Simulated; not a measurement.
# SrTa: candidate structures, part 2 of 2

Which of 2 starting structures gives the lowest energy for SrTa? Each is relaxed alike.

DFT PBE, scalar-relativistic, plane waves, PAW.

### 7 Full relaxation (candidate B)

The input, input.yaml:

```yaml
crystal:
  lattice:
    - [3.400993756, 0.0, 0.0]
    - [0.0, 3.400993756, 0.0]
    - [0.0, 0.0, 4.4577311016]
  atoms:
    - { symbol: Sr, position: [0.5, 0.5, 0.5] }
    - { symbol: Ta, position: [0.0, 0.0, 0.0] }
basis:
  ecutwfc: 420
kpoints:
  mp_grid: { grid: [16, 16, 12] }
hamiltonian:
  xc: pbe
scf:
  occupations: { method: gaussian, width: 0.1 }
output:
  forces: true
  stress: true
  eigenvalues: true
  write_density: true
  write_potential: true
  elf: true
  volumetric_format: npy
relax:
  adjacent_minimum: "off"
  f_tol: 0.01
  max_steps: 80
  cell: { stress_tol: 0.05 }
```

Started as:

```sh
dft run input.yaml --threads 1 --pin off --max-ram 2560MiB --backend cpu --events-out ev --progress --plain --runs-dir out
```

What it wrote:

```text
Warning: RAYON_NUM_THREADS=1 ignored (pool sized by the plan → 1); use --threads N
Engine: dft, aarch64-unknown-linux-gnu
Pseudopotentials: kind: paw
Pseudopotential: Sr, paw, valence charge 10, recommended cutoff 420 eV (normal), Sr.paw
Pseudopotential: Ta, paw, valence charge 13, recommended cutoff 420 eV (normal), Ta.paw
Functional definition: PBE
  parameter kappa = 0.804
  parameter beta = 0.06672455060314922
  exchange = pbe_x(kappa = kappa, mu = beta*pi^2/3)
  correlation = pbe_c(beta = beta)
Crystal: 2 atoms, lattice volume = 51.561 Å³
Basis set: ecut = 420 eV, 1011 PW (Γ), exchange–correlation on 48×48×60 points (8 copies of the dense FFT grid, shifted against one another)
Bands: 16, of which v1, the nominal top of the filled ones, is band 12 counted from 1 (11 counted from 0)
Symmetry: 16 space group operations
Space group: P4/mmm (ITA 123), of the structure as read, at distance tolerance 3.7e-5 Å
k-points: 315 of 3072
Non-local potential: Sr, projectors of the file, l = 0: 3, l = 1: 2, l = 2: 2
Non-local potential: Ta, projectors of the file, l = 0: 3, l = 1: 2, l = 2: 2, l = 3: 1
PAW form: soft (Blöchl's): semilocal exchange-correlation on the pseudo side does not see the compensation charge
PAW one-centre angular grid: Sr, 110 points (default); XC on 64 Gauss nodes
PAW one-centre angular grid: Ta, 590 points (default); XC on 64 Gauss nodes
Initial density: superposition of atomic densities (neutral atoms: chi_scale 0, normalization atom), corrected by the library's trained network
Initial wavefunctions: pseudopotential atomic-orbital guess
Functional: x = pbe(κ = 0.804, μ = 0.2195149727645171), c = pbe(β = 0.06672455060314922)
SCF iter   1: F=—  HF=-13473.552610 eV  |F-HF|=—  |Δ(HF+E_count)|=         —  Δρ=5.61e-3  dr2=4.25e-2  ethr=1.77e-3  ⟨swp⟩=6.7  Hψ=32261  notcnv=0
preconditioner: auto → Kerker (q_TF=auto, 2.385 Å⁻¹)  [metal: Δε(μ)=0.011 eV  Ē_g=10.226 eV  σ=0.100 eV  W_gap=0.06  n_scr=14 (ndim 8)  ℏωp=18.6 eV  f_vac=0.000  D(μ)=2.82/eV (n_scr^D=28)]
SCF iter   2: F=—  HF=-13473.545793 eV  |F-HF|=—  |Δ(HF+E_count)|=   6.82e-3  Δρ=2.23e-3  dr2=6.41e-3  ethr=1.85e-4  ⟨swp⟩=1.3  Hψ=7664  notcnv=0
SCF iter   3: F=—  HF=-13473.544741 eV  |F-HF|=—  |Δ(HF+E_count)|=   1.05e-3  Δρ=6.86e-4  dr2=4.90e-4  ethr=2.79e-5  ⟨swp⟩=2.0  Hψ=5777  notcnv=0
SCF iter   4: F=—  HF=-13473.544674 eV  |F-HF|=—  |Δ(HF+E_count)|=   6.62e-5  Δρ=1.55e-4  dr2=1.69e-5  ethr=2.13e-6  ⟨swp⟩=2.0  Hψ=6032  notcnv=0
SCF iter   5: F=—  HF=-13473.544677 eV  |F-HF|=—  |Δ(HF+E_count)|=   3.00e-6  Δρ=3.09e-5  dr2=6.78e-7  ethr=7.34e-8  ⟨swp⟩=2.1  Hψ=6492  notcnv=0
SCF iter   6: F=-13473.544677 eV  HF=-13473.544677 eV  |F-HF|=3.50e-9  |Δ(HF+E_count)|=   3.13e-8  Δρ=5.97e-6  dr2=1.50e-8  ethr=4.35e-10  ⟨swp⟩=12.3  Hψ=40231  notcnv=0
SCF 1 converged in 6 iterations: F = -13473.544677 eV  dr2 = 1.50e-8
relax step   1: F+E_penalty+E_count = -13473.54467732 eV  Δ(F+E_penalty+E_count) = +0.000e0 eV  max|allowed force component| = 7.100e-30 eV/Å  Δτ_max = 0.0000 Å  P = +2.817 GPa  Ω = 51.561 Å³  (6 SCF iters, dr2 threshold 1.00e-7 eV, accepted)
Crystal: 2 atoms, lattice volume = 53.144 Å³
Basis set: ecut = 420 eV, 1055 PW (Γ), exchange–correlation on 48×48×60 points (8 copies of the dense FFT grid, shifted against one another)
Initial density: handed on by an earlier stage of this run
Initial wavefunctions: those handed on with the density
iter 1 solved again at ethr=1.92e-5 eV; its pass at ethr=3.10e-3 eV (dr2=4.43e-3 eV) is discarded
SCF iter   1: F=—  HF=-13473.708164 eV  |F-HF|=—  |Δ(HF+E_count)|=         —  Δρ=2.41e-3  dr2=4.46e-3  ethr=1.92e-5  ⟨swp⟩=1.3  Hψ=37581  notcnv=0
preconditioner: auto → Kerker (q_TF=auto, 2.373 Å⁻¹)  [metal: Δε(μ)=0.011 eV  Ē_g=10.266 eV  σ=0.100 eV  W_gap=0.06  n_scr=14 (ndim 8)  ℏωp=18.4 eV  f_vac=0.000  D(μ)=2.84/eV (n_scr^D=28)]
SCF iter   2: F=—  HF=-13473.707655 eV  |F-HF|=—  |Δ(HF+E_count)|=   5.09e-4  Δρ=1.35e-3  dr2=1.12e-3  ethr=1.92e-5  ⟨swp⟩=1.7  Hψ=5336  notcnv=0
SCF iter   3: F=—  HF=-13473.707607 eV  |F-HF|=—  |Δ(HF+E_count)|=   4.87e-5  Δρ=3.48e-4  dr2=9.66e-5  ethr=4.87e-6  ⟨swp⟩=1.4  Hψ=5198  notcnv=0
SCF iter   4: F=—  HF=-13473.707600 eV  |F-HF|=—  |Δ(HF+E_count)|=   6.75e-6  Δρ=6.91e-5  dr2=4.35e-6  ethr=4.20e-7  ⟨swp⟩=1.8  Hψ=5784  notcnv=0
SCF iter   5: F=-13473.707599 eV  HF=-13473.707599 eV  |F-HF|=9.03e-9  |Δ(HF+E_count)|=   3.50e-7  Δρ=1.27e-5  dr2=7.51e-8  ethr=8.70e-10  ⟨swp⟩=9.3  Hψ=41879  notcnv=0
SCF 2 converged in 5 iterations: F = -13473.707599 eV  dr2 = 7.51e-8
relax step   2: F+E_penalty+E_count = -13473.70759947 eV  Δ(F+E_penalty+E_count) = -1.629e-1 eV  max|allowed force component| = 7.198e-30 eV/Å  Δτ_max = 0.0000 Å  P = +0.714 GPa  Ω = 53.144 Å³  energy of the carried Pulay correction = -1.618e-4 eV  (5 SCF iters, dr2 threshold 2.00e-7 eV, accepted)
Crystal: 2 atoms, lattice volume = 52.806 Å³
Basis set: ecut = 420 eV, 1057 PW (Γ), exchange–correlation on 48×48×60 points (8 copies of the dense FFT grid, shifted against one another)
iter 1 solved again at ethr=1.46e-5 eV; its pass at ethr=3.10e-3 eV (dr2=3.37e-3 eV) is discarded
SCF iter   1: F=—  HF=-13473.865210 eV  |F-HF|=—  |Δ(HF+E_count)|=         —  Δρ=2.53e-3  dr2=3.33e-3  ethr=1.46e-5  ⟨swp⟩=2.8  Hψ=39766  notcnv=0
preconditioner: auto → Kerker (q_TF=auto, 2.375 Å⁻¹)  [metal: Δε(μ)=0.007 eV  Ē_g=10.373 eV  σ=0.100 eV  W_gap=0.04  n_scr=14 (ndim 8)  ℏωp=18.4 eV  f_vac=0.000  D(μ)=3.13/eV (n_scr^D=36)]
SCF iter   2: F=—  HF=-13473.864918 eV  |F-HF|=—  |Δ(HF+E_count)|=   2.92e-4  Δρ=1.47e-3  dr2=1.11e-3  ethr=1.45e-5  ⟨swp⟩=1.0  Hψ=5040  notcnv=0
SCF iter   3: F=—  HF=-13473.864889 eV  |F-HF|=—  |Δ(HF+E_count)|=   2.89e-5  Δρ=2.26e-4  dr2=3.13e-5  ethr=4.82e-6  ⟨swp⟩=2.0  Hψ=6385  notcnv=0
SCF iter   4: F=—  HF=-13473.864853 eV  |F-HF|=—  |Δ(HF+E_count)|=   3.61e-5  Δρ=6.27e-5  dr2=2.81e-6  ethr=1.36e-7  ⟨swp⟩=2.2  Hψ=6473  notcnv=0
SCF iter   5: F=-13473.864852 eV  HF=-13473.864852 eV  |F-HF|=9.60e-8  |Δ(HF+E_count)|=   5.14e-7  Δρ=1.41e-5  dr2=1.94e-7  ethr=8.70e-10  ⟨swp⟩=8.9  Hψ=39605  notcnv=0
SCF 3 converged in 5 iterations: F = -13473.864852 eV  dr2 = 1.94e-7
relax step   3: F+E_penalty+E_count = -13473.86485240 eV  Δ(F+E_penalty+E_count) = -1.573e-1 eV  max|allowed force component| = 1.055e-29 eV/Å  Δτ_max = 0.0000 Å  P = +0.478 GPa  Ω = 52.806 Å³  energy of the carried Pulay correction = -1.139e-4 eV  (5 SCF iters, dr2 threshold 2.00e-7 eV, accepted)
[... from here on, the SCF cycles and remarks between the steps are left out ...]
relax step   4: F+E_penalty+E_count = -13473.99095059 eV  Δ(F+E_penalty+E_count) = -1.261e-1 eV  max|allowed force component| = 2.574e-29 eV/Å  Δτ_max = 0.0000 Å  P = +0.329 GPa  Ω = 52.218 Å³  energy of the carried Pulay correction = -3.805e-5 eV  (6 SCF iters, dr2 threshold 2.00e-7 eV, accepted)
relax step   5: F+E_penalty+E_count = -13474.07845358 eV  Δ(F+E_penalty+E_count) = -8.750e-2 eV  max|allowed force component| = 0.000e0 eV/Å  Δτ_max = 0.0000 Å  P = +0.418 GPa  Ω = 51.370 Å³  energy of the carried Pulay correction = +6.719e-5 eV  (5 SCF iters, dr2 threshold 2.00e-7 eV, accepted)
relax step   6: F+E_penalty+E_count = -13474.11801265 eV  Δ(F+E_penalty+E_count) = -3.956e-2 eV  max|allowed force component| = 8.135e-31 eV/Å  Δτ_max = 0.0000 Å  P = +0.515 GPa  Ω = 50.708 Å³  energy of the carried Pulay correction = +1.530e-4 eV  (6 SCF iters, dr2 threshold 2.00e-7 eV, accepted)
relax step   7: F+E_penalty+E_count = -13474.11988517 eV  Δ(F+E_penalty+E_count) = -1.873e-3 eV  max|allowed force component| = 8.727e-30 eV/Å  Δτ_max = 0.0000 Å  P = -0.002 GPa  Ω = 51.027 Å³  energy of the carried Pulay correction = +1.209e-4 eV  (4 SCF iters, dr2 threshold 2.00e-7 eV, accepted)
relax step   8: F+E_penalty+E_count = -13474.11989239 eV  Δ(F+E_penalty+E_count) = -7.220e-6 eV  max|allowed force component| = 4.733e-30 eV/Å  Δτ_max = 0.0000 Å  P = -0.083 GPa  Ω = 51.125 Å³  energy of the carried Pulay correction = +1.094e-4 eV  (5 SCF iters, dr2 threshold 3.92e-8 eV, accepted)
relax step   9: F+E_penalty+E_count = -13474.11992920 eV  Δ(F+E_penalty+E_count) = -3.681e-5 eV  max|allowed force component| = 2.564e-30 eV/Å  Δτ_max = 0.0000 Å  P = -0.004 GPa  Ω = 51.048 Å³  energy of the carried Pulay correction = +1.180e-4 eV  (5 SCF iters, dr2 threshold 2.71e-8 eV, accepted)
relax step  10: F+E_penalty+E_count = -13474.12579195 eV  Δ(F+E_penalty+E_count) = -5.863e-3 eV  max|allowed force component| = 0.000e0 eV/Å  Δτ_max = 0.0000 Å  P = +0.144 GPa  Ω = 51.048 Å³  stress off target by 4.44e-1 GPa  SCF on the basis re-selected at this cell (its energy is not comparable with the rows above)  (6 SCF iters)
relax step  11: F+E_penalty+E_count = -13474.12610612 eV  Δ(F+E_penalty+E_count) = -3.142e-4 eV  max|allowed force component| = 9.466e-30 eV/Å  Δτ_max = 0.0000 Å  P = +0.015 GPa  Ω = 51.130 Å³  energy of the carried Pulay correction = -9.755e-6 eV  (3 SCF iters, dr2 threshold 2.00e-7 eV, accepted)
iter 1 solved again at ethr=1.36e-6 eV; its pass at ethr=3.10e-3 eV (dr2=3.14e-4 eV) is discarded
SCF iter   1: F=—  HF=-13474.126108 eV  |F-HF|=—  |Δ(HF+E_count)|=         —  Δρ=7.71e-5  dr2=8.56e-8  ethr=1.36e-6  ⟨swp⟩=3.0  Hψ=44628  notcnv=0
eigensolver tolerance schedule: the retry pair's looser diagonalisation over-reported the residual by 3661.07 of it (diagonalisation noise at an unbounded share of the residual, at the tolerance the schedule requests for it); recorded, not acted on — ethr = c·dr2/N_el stays at c = 1.0e-1
SCF iter   2: F=—  HF=-13474.126113 eV  |F-HF|=—  |Δ(HF+E_count)|=   4.70e-6  Δρ=3.92e-5  dr2=3.42e-8  ethr=3.72e-10  ⟨swp⟩=3.2  Hψ=11209  notcnv=0
SCF iter   3: F=—  HF=-13474.126116 eV  |F-HF|=—  |Δ(HF+E_count)|=   3.38e-6  Δρ=3.67e-6  dr2=3.56e-9  ethr=1.49e-10  ⟨swp⟩=1.7  Hψ=5497  notcnv=0
SCF iter   4: F=—  HF=-13474.126116 eV  |F-HF|=—  |Δ(HF+E_count)|=   1.81e-8  Δρ=1.18e-6  dr2=3.16e-10  ethr=1.55e-11  ⟨swp⟩=2.1  Hψ=6172  notcnv=0
SCF iter   5: F=—  HF=-13474.126116 eV  |F-HF|=—  |Δ(HF+E_count)|=   1.95e-9  Δρ=2.05e-7  dr2=3.16e-11  ethr=1.37e-12  ⟨swp⟩=2.6  Hψ=7726  notcnv=0
SCF iter   6: F=-13474.126116 eV  HF=-13474.126116 eV  |F-HF|=3.64e-12  |Δ(HF+E_count)|=  2.55e-11  Δρ=8.05e-8  dr2=5.60e-12  ethr=1.00e-12  ⟨swp⟩=6.2  Hψ=22547  notcnv=0
SCF 12 converged in 6 iterations: F = -13474.126116 eV  dr2 = 5.60e-12
relax step  12: F+E_penalty+E_count = -13474.12611634 eV  Δ(F+E_penalty+E_count) = -1.022e-5 eV  max|allowed force component| = 9.466e-30 eV/Å  Δτ_max = 0.0000 Å  P = +0.015 GPa  Ω = 51.130 Å³  stress off target by 4.17e-2 GPa  SCF on the basis re-selected at this cell (its energy is not comparable with the rows above)  (6 SCF iters)
basis re-selected at this cell: Δ(F+E_penalty+E_count) = -1.022e-5 eV, ΔP = +0.000 GPa vs the last step (what re-selecting the basis moved, of the pressure what is left beyond the Pulay correction that the steps carried, after the strain that the cell walked since its last selection, with what the two solves' SCF thresholds leave and, on support functions, any second-order correction that the steps lacked; it is no measure of the basis error at this ecutwfc). This SCF's stress stands 4.17e-2 GPa from its target on what of the cell is left free (relax.cell.stress_tol is 5.00e-2 GPa) and its largest allowed force component is 9.47e-30 eV/Å (relax.f_tol is 1.00e-2 eV/Å): within both
SCF converged after 6 iterations
Free energy (F): -13474.126116 eV
Harris-Foulkes:  -13474.126116 eV  (|F-HF|=3.64e-12)
Internal energy: -13474.110337 eV  (E = F + TS)
E sigma→0 (E₀):  -13474.118227 eV
Entropy (-TS):   -0.015779 eV (-7.890 meV/atom)
Fermi energy:    12.232988 eV
--- Per-component energies (eV) ---
  E_band       = -241.652442
  E_kinetic    = 610.305376
  E_local      = -1348.472193  (includes V_loc(G=0)·N_el)
  E_nonlocal   = 216.564802
  E_hartree    = 398.235447
  E_xc         = -390.474639
  E_vxc        = -364.506035  (∫ρ·V_xc dr)
  E_paw        = -11090.381996  (= ΣΔE_a)
  E_vpaw       = -152.015495  (= ΣTr[D̂ρ^β])
  E_aug_tail   = 0.000157  (compensation charges beyond the density's cutoff)
  E_ewald      = -1869.887292
  E_smearing   = -0.015779  (= −TS)
  E_closure    = 0.000000  (closes the sum)
  Σ components = -13474.126116   (vs F -13474.126116, Δ=0.00e0)
--- Forces (eV/Å), atoms counted from 1 ---
  atom   1  Sr    -0.00000000    -0.00000000     0.00000000
  atom   2  Ta     0.00000000     0.00000000     0.00000000
  max |Σ_I F_I| component: 1.89e-29 eV/Å
--- Stress (GPa, compression-positive) ---
        0.001826       0.000000       0.000000
        0.000000       0.001826       0.000000
        0.000000       0.000000       0.041673
  P = ⅓ Tr σ = 0.0151 GPa (0.151 kbar)
--- Band table (eV; the first three rows and the last of 315) ---
  k-point 0: bands = ["-55.4424", "-23.0681", "-21.9045", "-21.6724", "-21.6724", "-4.9818", "-4.1656", "-4.1656", "6.5337", "10.1239", "10.7009", "13.4830", "13.6514", "14.2575", "14.8786", "14.8786"]
  k-point 1: bands = ["-55.4424", "-23.0688", "-21.9037", "-21.6724", "-21.6724", "-4.9851", "-4.1657", "-4.1657", "6.5790", "10.1219", "10.7065", "13.3444", "13.6365", "14.2537", "14.8963", "14.8963"]
  k-point 2: bands = ["-55.4424", "-23.0705", "-21.9014", "-21.6724", "-21.6724", "-4.9940", "-4.1659", "-4.1659", "6.7092", "10.1089", "10.7218", "13.0204", "13.5956", "14.2011", "14.9461", "14.9461"]
  k-point 314: bands = ["-55.3919", "-22.5062", "-22.0955", "-22.0955", "-21.8026", "-5.8915", "-5.8915", "-4.3687", "10.1199", "10.9277", "12.1076", "12.1076", "13.3495", "13.6314", "13.6314", "17.1308"]
--- Relaxed structure (10 steps of the walk, 10 accepted, 2 SCFs on fresh bases) ---
  F+E_penalty+E_count = -13474.12611634 eV   max|allowed force component| = 9.466e-30 eV/Å   (the final SCF, on the basis selected at the relaxed cell)
  cell:  # Å, volume = 51.1296 Å³
    - [3.0122024634764215, -2.1337959603873746e-33, 0.0]
    - [-2.83772864835022e-33, 3.0122024634764215, 0.0]
    - [0.0, 0.0, 5.6351336022987475]
  atoms:
    - { symbol: Sr, position: [0.49999999999999994, 0.49999999999999994, 0.49999999999999994] }
    - { symbol: Ta, position: [1.33497139552408e-34, -8.84819483363102e-36, 0.0] }
```

Wall time 3.3 min (1 thread of Arm Neoverse V1, shared host); peak memory 0.51 GiB.

Relaxation path:

| step | E - E(step 1) (eV/cell) | largest force component (eV/Å) | pressure (GPa) | volume (Å³) |
| --- | --- | --- | --- | --- |
| 1 | 0.0000 | 0.0000 | 2.82 | 51.56 |
| 2 | -0.1629 | 0.0000 | 0.71 | 53.14 |
| 3 | -0.3202 | 0.0000 | 0.48 | 52.81 |
| 4 | -0.4463 | 0.0000 | 0.33 | 52.22 |
| 5 | -0.5338 | 0.0000 | 0.42 | 51.37 |
| 6 | -0.5733 | 0.0000 | 0.51 | 50.71 |
| 7 | -0.5752 | 0.0000 | 0.00 | 51.03 |
| 8 | -0.5752 | 0.0000 | -0.08 | 51.12 |
| 9 | -0.5753 | 0.0000 | 0.00 | 51.05 |
| 10 | -0.5811 | 0.0000 | 0.14 | 51.05 |
| 11 | -0.5814 | 0.0000 | 0.01 | 51.13 |
| 12 | -0.5814 | 0.0000 | 0.02 | 51.13 |

Step 1 is the start. Steps 10, 12 each repeat the geometry before them on a plane-wave basis chosen anew, so the energy can jump there without any move.

|  | before | after | change |
| --- | --- | --- | --- |
| a (Å) | 3.401 | 3.012 | -11.4 % |
| b (Å) | 3.401 | 3.012 | -11.4 % |
| c (Å) | 4.458 | 5.635 | +26.4 % |
| volume (Å³/atom) | 25.78 | 25.56 | -0.8 % |
| shortest distance (Å) | 3.279 | 3.012 | -8.1 % |
| space group (0.01 Å) | P4/mmm | P4/mmm | same |

Forces and stress were held to the start's 16 operations: a distortion of lower symmetry was not tested.

Density in a lattice plane of the grid's cell (edges 3.01 and 5.64 Å, at 0.500 of the third edge), which holds Sr.

Values in e/Å³, 12 rows by 6 columns:
```
0.23 0.19 0.14 0.12 0.14 0.19
0.17 0.14 0.11 0.10 0.11 0.14
0.12 0.11 0.12 0.12 0.12 0.11
0.10 0.15 0.46 0.79 0.46 0.15
0.10 0.38 1.91 2.69 1.91 0.38
0.11 0.59 2.53 1.29 2.53 0.59
0.10 0.38 1.91 2.69 1.91 0.38
0.10 0.15 0.46 0.79 0.46 0.15
0.12 0.11 0.12 0.12 0.12 0.11
0.17 0.14 0.11 0.10 0.11 0.14
0.23 0.19 0.14 0.12 0.14 0.19
0.27 0.22 0.15 0.13 0.15 0.22
```
Columns run along the first of these edges and rows up along the second, over one cell in 6 and 12 even steps from the bottom left corner. Atoms in the plane (fractional): Sr at (0.50, 0.50).

ELF in the same plane.

Values, 12 rows by 6 columns:
```
0.46 0.43 0.46 0.52 0.46 0.43
0.53 0.47 0.37 0.32 0.37 0.47
0.48 0.28 0.10 0.09 0.10 0.28
0.18 0.13 0.48 0.68 0.48 0.13
0.04 0.43 0.84 0.72 0.84 0.43
0.03 0.61 0.72 0.01 0.72 0.61
0.04 0.43 0.84 0.72 0.84 0.43
0.18 0.13 0.48 0.68 0.48 0.13
0.48 0.28 0.10 0.09 0.10 0.28
0.53 0.47 0.37 0.32 0.37 0.47
0.46 0.43 0.46 0.52 0.46 0.43
0.42 0.40 0.46 0.55 0.46 0.40
```
Columns run along the first of these edges and rows up along the second, over one cell in 6 and 12 even steps from the bottom left corner. Atoms in the plane (fractional): Sr at (0.50, 0.50).

Both are smooth fields of the valence electrons: close to the nuclei they are not physical.

Maxima of ELF outside the ion cores: 0.65 between the atoms, 1.9 Å from Ta.

### 8 What came out

What follows sums up all 2 parts.

Formation energies count from the elements, computed with the same settings in runs not shown here.

Rows marked E are candidates relaxed earlier by the same steps.

```
candidate                                   start  space group at the end  atoms  volume (Å³/atom)  energy above the lowest (meV/atom)  gap on the mesh (eV)  formation energy (eV/atom)
        B      CuAu (L1_0) type (P4/mmm, No. 123)                  P4/mmm      2             25.56                                 0.0                  0.00                      +1.177
        A  caesium chloride type (Pm-3m, No. 221)                   Pm-3m      2             27.66                               525.5                  0.00                      +1.702
       E1       zinc blende type (F-43m, No. 216)                   F-43m      2             40.40                              2246.3                  0.00                      +3.423
```

In words: B (P4/mmm) is lowest, 525 meV/atom under A. Other structures, not tried here, may lie lower. The lowest formation energy here, +1.18 eV/atom, is positive, so the elements lie lower than the structures tried; another structure of the compound can lie lower. Spin-orbit coupling is left out for Ta.
